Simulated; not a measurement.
# Pt: one candidate structure, part 2 of 2

Where does Pt go from the start given, alpha-boron type (R-3m, No. 166)?

DFT PBE, scalar-relativistic, plane waves, PAW. The steps go on from the part before.

## 4. Full relaxation

Input file input.yaml:

```yaml
crystal:
  lattice:
    - [3.7156312311, 2.1452206915, 5.3823902943]
    - [-3.7156312311, 2.1452206915, 5.3823902943]
    - [0.0, -4.2904413829, 5.3823902943]
  atoms:
    - { symbol: Pt, position: [0.0219798107, 0.6599865144, 0.0219798107] }
    - { symbol: Pt, position: [0.0219798107, 0.0219798107, 0.6599865144] }
    - { symbol: Pt, position: [0.6599865144, 0.0219798107, 0.0219798107] }
    - { symbol: Pt, position: [0.9780201893, 0.3400134856, 0.9780201893] }
    - { symbol: Pt, position: [0.3400134856, 0.9780201893, 0.9780201893] }
    - { symbol: Pt, position: [0.9780201893, 0.9780201893, 0.3400134856] }
    - { symbol: Pt, position: [0.2591730457, 0.5998137001, 0.2591730457] }
    - { symbol: Pt, position: [0.2591730457, 0.2591730457, 0.5998137001] }
    - { symbol: Pt, position: [0.5998137001, 0.2591730457, 0.2591730457] }
    - { symbol: Pt, position: [0.7408269543, 0.4001862999, 0.7408269543] }
    - { symbol: Pt, position: [0.4001862999, 0.7408269543, 0.7408269543] }
    - { symbol: Pt, position: [0.7408269543, 0.7408269543, 0.4001862999] }
basis:
  ecutwfc: 420
kpoints:
  mp_grid: { grid: [6, 6, 6] }
hamiltonian:
  xc: pbe
scf:
  occupations: { method: gaussian, width: 0.1 }
output:
  forces: true
  stress: true
  eigenvalues: true
relax:
  adjacent_minimum: "off"
  f_tol: 0.01
  max_steps: 80
  cell: { stress_tol: 0.05 }
```

Standard output:

```text
Warning: RAYON_NUM_THREADS=4 ignored (pool sized by the plan → 4); use --threads N
Engine: dft, x86_64-unknown-linux-gnu
Pseudopotentials: kind: paw
Pseudopotential: Pt, paw, valence charge 18, recommended cutoff 420 eV (normal), Pt.paw
Functional definition: PBE
  parameter kappa = 0.804
  parameter beta = 0.06672455060314922
  exchange = pbe_x(kappa = kappa, mu = beta*pi^2/3)
  correlation = pbe_c(beta = beta)
Crystal: 12 atoms, lattice volume = 257.413 Å³
Basis set: ecut = 420 eV, 5033 PW (Γ), exchange–correlation on 96×96×96 points (8 copies of the dense FFT grid, shifted against one another)
Bands: 130, of which v1, the nominal top of the filled ones, is band 108 counted from 1 (107 counted from 0)
Symmetry: 12 space group operations
Space group: R-3m (ITA 166), of the structure as read, at distance tolerance 6.4e-5 Å
k-points: 32 of 216
Non-local potential: Pt, projectors of the file, l = 0: 3, l = 1: 2, l = 2: 2, l = 3: 1
PAW form: soft (Blöchl's): semilocal exchange-correlation on the pseudo side does not see the compensation charge
PAW one-centre angular grid: Pt, 590 points (default); XC on 64 Gauss nodes
Initial density: superposition of atomic densities (neutral atoms: chi_scale 0, normalization atom), corrected by the library's trained network
Initial wavefunctions: pseudopotential atomic-orbital guess
Functional: x = pbe(κ = 0.804, μ = 0.2195149727645171), c = pbe(β = 0.06672455060314922)
SCF iter   1: F=—  HF=-150268.311346 eV  |F-HF|=—  |Δ(HF+E_count)|=         —  Δρ=1.21e-2  dr2=3.66e-1  ethr=1.77e-3  ⟨swp⟩=6.0  Hψ=13845  notcnv=0  defer=145
preconditioner: auto → LDOS  [metal: Δε(μ)=0.030 eV  Ē_g=7.032 eV  σ=0.100 eV  W_gap=0.17  n_scr=76 (ndim 8)  ℏωp=25.4 eV  f_vac=0.092  D(μ)=8.74/eV (n_scr^D=58)  β→1.0]
SCF iter   2: F=—  HF=-150268.306392 eV  |F-HF|=—  |Δ(HF+E_count)|=   4.95e-3  Δρ=5.50e-3  dr2=9.08e-2  ethr=1.70e-4  ⟨swp⟩=2.2  Hψ=7022  notcnv=0  defer=387
SCF iter   3: F=—  HF=-150268.287601 eV  |F-HF|=—  |Δ(HF+E_count)|=   1.88e-2  Δρ=2.29e-3  dr2=3.37e-2  ethr=4.20e-5  ⟨swp⟩=2.0  Hψ=6185  notcnv=0  defer=387
SCF iter   4: F=—  HF=-150268.279925 eV  |F-HF|=—  |Δ(HF+E_count)|=   7.68e-3  Δρ=7.41e-4  dr2=1.31e-3  ethr=1.56e-5  ⟨swp⟩=2.0  Hψ=5704  notcnv=0  defer=387
SCF iter   5: F=—  HF=-150268.279708 eV  |F-HF|=—  |Δ(HF+E_count)|=   2.17e-4  Δρ=1.88e-4  dr2=1.02e-4  ethr=6.07e-7  ⟨swp⟩=2.0  Hψ=5641  notcnv=0  defer=387
SCF iter   6: F=—  HF=-150268.279693 eV  |F-HF|=—  |Δ(HF+E_count)|=   1.51e-5  Δρ=6.74e-5  dr2=4.74e-6  ethr=4.73e-8  ⟨swp⟩=2.0  Hψ=5706  notcnv=0  defer=387
SCF iter   7: F=—  HF=-150268.279158 eV  |F-HF|=—  |Δ(HF+E_count)|=   5.35e-4  Δρ=1.63e-5  dr2=3.92e-7  ethr=2.19e-9  ⟨swp⟩=2.0  Hψ=5844  notcnv=0  defer=343
SCF iter   8: F=-150268.279158 eV  HF=-150268.279158 eV  |F-HF|=1.29e-8  |Δ(HF+E_count)|=   2.40e-7  Δρ=3.18e-6  dr2=1.35e-8  ethr=4.63e-11  ⟨swp⟩=10.1  Hψ=16277  notcnv=0
SCF 1 converged in 8 iterations: F = -150268.279158 eV  dr2 = 1.35e-8
relax step   1: F+E_penalty+E_count = -150268.27915814 eV  Δ(F+E_penalty+E_count) = +0.000e0 eV  max|allowed force component| = 8.131e-2 eV/Å  Δτ_max = 0.0000 Å  P = +0.004 GPa  Ω = 257.413 Å³  (8 SCF iters, dr2 threshold 1.00e-7 eV, accepted)
[... 13 lines left out ...]
relax step   2: F+E_penalty+E_count = -150268.28054387 eV  Δ(F+E_penalty+E_count) = -1.386e-3 eV  max|allowed force component| = 5.345e-2 eV/Å  Δτ_max = 0.0082 Å  P = +0.066 GPa  Ω = 257.231 Å³  energy of the carried Pulay correction = +6.995e-5 eV  (6 SCF iters, dr2 threshold 4.13e-7 eV, accepted)
[... 10 lines left out ...]
relax step   3: F+E_penalty+E_count = -150268.28113861 eV  Δ(F+E_penalty+E_count) = -5.947e-4 eV  max|allowed force component| = 8.395e-3 eV/Å  Δτ_max = 0.0017 Å  P = -0.028 GPa  Ω = 257.288 Å³  energy of the carried Pulay correction = +4.818e-5 eV  (5 SCF iters, dr2 threshold 1.79e-7 eV, accepted)
[... 10 lines left out ...]
relax step   4: F+E_penalty+E_count = -150268.28128910 eV  Δ(F+E_penalty+E_count) = -1.505e-4 eV  max|allowed force component| = 5.169e-3 eV/Å  Δτ_max = 0.0018 Å  P = -0.002 GPa  Ω = 257.162 Å³  energy of the carried Pulay correction = +9.655e-5 eV  (5 SCF iters, dr2 threshold 2.27e-8 eV, accepted)
[... 10 lines left out ...]
relax step   5: F+E_penalty+E_count = -150268.28126192 eV  Δ(F+E_penalty+E_count) = +2.719e-5 eV  max|allowed force component| = 5.101e-3 eV/Å  Δτ_max = 0.0000 Å  P = -0.002 GPa  Ω = 257.162 Å³  stress off target by 2.00e-2 GPa  SCF on the basis re-selected at this cell (its energy is not comparable with the rows above)  (5 SCF iters)
basis re-selected at this cell: Δ(F+E_penalty+E_count) = +2.719e-5 eV, ΔP = -0.000 GPa vs the last step (what re-selecting the basis moved, of the pressure what is left beyond the Pulay correction that the steps carried, after the strain that the cell walked since its last selection, with what the two solves' SCF thresholds leave and, on support functions, any second-order correction that the steps lacked; it is no measure of the basis error at this ecutwfc). This SCF's stress stands 2.00e-2 GPa from its target on what of the cell is left free (relax.cell.stress_tol is 5.00e-2 GPa) and its largest allowed force component is 5.10e-3 eV/Å (relax.f_tol is 1.00e-2 eV/Å): within both
SCF converged after 5 iterations
Free energy (F): -150268.281262 eV
Harris-Foulkes:  -150268.281262 eV  (|F-HF|=5.82e-11)
Internal energy: -150268.230902 eV  (E = F + TS)
E sigma→0 (E₀):  -150268.256082 eV
Entropy (-TS):   -0.050360 eV (-4.197 meV/atom)
Fermi energy:    14.706912 eV
--- Per-component energies (eV) ---
  E_band       = -3337.693310
  E_kinetic    = 7639.222876
  E_local      = -27543.215957  (includes V_loc(G=0)·N_el)
  E_nonlocal   = 2401.449787
  E_hartree    = 10627.381543
  E_xc         = -3129.722589
  E_vxc        = -3617.258205  (∫ρ·V_xc dr)
  E_paw        = -113451.886225  (= ΣΔE_a)
  E_vpaw       = -3472.657113  (= ΣTr[D̂ρ^β])
  E_aug_tail   = 0.002385  (compensation charges beyond the density's cutoff)
  E_ewald      = -26811.462722
  E_smearing   = -0.050360  (= −TS)
  E_closure    = 0.000000  (closes the sum)
  Σ components = -150268.281262   (vs F -150268.281262, Δ=0.00e0)
--- Forces (eV/Å), atoms counted from 1 ---
  atom   1  Pt    -0.00089432     0.00051634     0.00401507
  atom   2  Pt     0.00000000    -0.00103267     0.00401507
  atom   3  Pt     0.00089432     0.00051634     0.00401507
  atom   4  Pt     0.00089432    -0.00051634    -0.00401507
  atom   5  Pt    -0.00089432    -0.00051634    -0.00401507
  atom   6  Pt    -0.00000000     0.00103267    -0.00401507
  atom   7  Pt    -0.00441749     0.00255044     0.00079074
  atom   8  Pt    -0.00000000    -0.00510088     0.00079074
  atom   9  Pt     0.00441749     0.00255044     0.00079074
  atom  10  Pt     0.00441749    -0.00255044    -0.00079074
  atom  11  Pt    -0.00441749    -0.00255044    -0.00079074
  atom  12  Pt     0.00000000     0.00510088    -0.00079074
  max |Σ_I F_I| component: 2.16e-17 eV/Å
--- Stress (GPa, compression-positive) ---
        0.006569       0.000000       0.000000
        0.000000       0.006569      -0.000000
        0.000000      -0.000000      -0.019963
  P = ⅓ Tr σ = -0.0023 GPa (-0.023 kbar)
--- Band table (eV; the first three rows and the last of 32) ---
  k-point 0: bands = ["-83.6426", "-83.6267", "-83.6267", "-83.6162", "-83.6045", "-83.6045", "-83.4878", "-83.4872", "-83.4584", "-83.4584", "-83.4580", "-83.4580", "-38.3357", "-38.2439", "-38.0984", "-38.0984", "-38.0870", "-38.0356", "-38.0356", "-37.9925", "-37.9925", "-37.9718", "-37.9245", "-37.9211", "-37.9211", "-37.7963", "-37.7863", "-37.7734", "-37.7734", "-37.7665", "-37.7665", "-37.7352", "-37.6988", "-37.6988", "-37.6684", "-37.6684", "-37.5793", "-37.5553", "-37.5208", "-37.5208", "-37.5157", "-37.5157", "-37.4571", "-37.4571", "-37.4497", "-37.4497", "-37.3609", "-37.3349", "6.5106", "8.3254", "8.8388", "8.8388", "8.8958", "9.2289", "9.3182", "9.3182", "9.5449", "9.6629", "9.7987", "9.9139", "9.9139", "10.1102", "10.1102", "10.3560", "10.3560", "10.3661", "10.4351", "10.5175", "10.5175", "10.5944", "10.6166", "10.6166", "10.9163", "10.9163", "11.0850", "11.0850", "11.4889", "11.8075", "11.8767", "11.8767", "11.9782", "11.9997", "11.9997", "12.4183", "12.4460", "12.4460", "12.4629", "12.5218", "12.5218", "12.6812", "12.8777", "12.8777", "13.2807", "13.4865", "13.4865", "13.5182", "13.5182", "13.6770", "13.8930", "14.1486", "14.1486", "14.2961", "14.2961", "14.3102", "14.6128", "14.6266", "14.6266", "14.7048", "14.7048", "14.8154", "14.8154", "15.0952", "15.2665", "15.3797", "15.3821", "15.4417", "15.4417", "16.3358", "16.3358", "17.9147", "18.2764", "18.2764", "19.2596", "22.6165", "22.6165", "23.2461", "23.2461", "23.3384", "23.5138", "24.0381"]
[... 3 lines left out ...]
--- Relaxed structure (4 steps of the walk, 4 accepted, 1 SCFs on fresh bases) ---
  F+E_penalty+E_count = -150268.28126192 eV   max|allowed force component| = 5.101e-3 eV/Å   (the final SCF, on the basis selected at the relaxed cell)
  cell:  # Å, volume = 257.1616 Å³
    - [3.7230807844655103, 2.1495216931424688, 5.355630445250241]
    - [-3.7230807844655103, 2.1495216931424688, 5.355630445250241]
    - [-7.813783979333533e-35, -4.299043386235187, 5.355630445270208]
  atoms:
    - { symbol: Pt, position: [0.021745619608924405, 0.6611624123670317, 0.021745619608924405] }
    - { symbol: Pt, position: [0.02174561960892432, 0.02174561960892432, 0.6611624123670315] }
    - { symbol: Pt, position: [0.6611624123670317, 0.021745619608924405, 0.021745619608924405] }
    - { symbol: Pt, position: [0.9782543803910759, 0.3388375876329686, 0.9782543803910757] }
    - { symbol: Pt, position: [0.3388375876329686, 0.9782543803910759, 0.9782543803910757] }
    - { symbol: Pt, position: [0.9782543803910759, 0.9782543803910759, 0.33883758763296856] }
    - { symbol: Pt, position: [0.25981804368829053, 0.5999966961039191, 0.25981804368829065] }
    - { symbol: Pt, position: [0.2598180436882908, 0.2598180436882908, 0.5999966961039193] }
    - { symbol: Pt, position: [0.5999966961039191, 0.25981804368829053, 0.25981804368829065] }
    - { symbol: Pt, position: [0.7401819563117096, 0.4000033038960811, 0.7401819563117095] }
    - { symbol: Pt, position: [0.4000033038960811, 0.7401819563117096, 0.7401819563117095] }
    - { symbol: Pt, position: [0.7401819563117096, 0.7401819563117096, 0.400003303896081] }
```

It took 80 s on 4 threads of an x86-64 CPU, shared host; peak memory 1.4 GiB.

Relaxation path:

| step | energy from step 1 (eV/cell) | largest force component (eV/Å) | pressure (GPa) | volume (Å³) |
| --- | --- | --- | --- | --- |
| 1 | 0.0000 | 0.0813 | 0.00 | 257.41 |
| 2 | -0.0014 | 0.0534 | 0.07 | 257.23 |
| 3 | -0.0020 | 0.0084 | -0.03 | 257.29 |
| 4 | -0.0021 | 0.0052 | 0.00 | 257.16 |
| 5 | -0.0021 | 0.0051 | 0.00 | 257.16 |

Step 1 is the start. Step 5 repeats the geometry before it on a plane-wave basis chosen anew for that cell, so its energy need not be comparable with the rows above.

Lengths and angles in the start's conventional setting:

|  | before | after | change |
| --- | --- | --- | --- |
| a (Å) | 7.431 | 7.446 | +0.2 % |
| b (Å) | 7.431 | 7.446 | +0.2 % |
| c (Å) | 16.147 | 16.067 | -0.5 % |
| volume (Å³/atom) | 21.45 | 21.43 | -0.1 % |
| shortest distance (Å) | 2.494 | 2.498 | +0.2 % |
| space group (0.01 Å) | R-3m | R-3m | same |

The run keeps the 12 symmetry operations of the start, so it could not have lowered the symmetry.

## 5. Results

What follows sums up all 2 parts. Changes of volume or cell count from the first structure of part 1.

| quantity | value |
| --- | --- |
| cell (conventional) | a = 7.446 Å, b = 7.446 Å, c = 16.067 Å, α = 90.00°, β = 90.00°, γ = 120.00° |
| space group | R-3m (No. 166) |
| volume | 21.43 Å³/atom |
| gap on the mesh | none (metal) |

The space group stayed R-3m, and from the first guess the volume went from 16.83 to 21.43 Å³/atom. Spin-orbit coupling is left out for Pt.
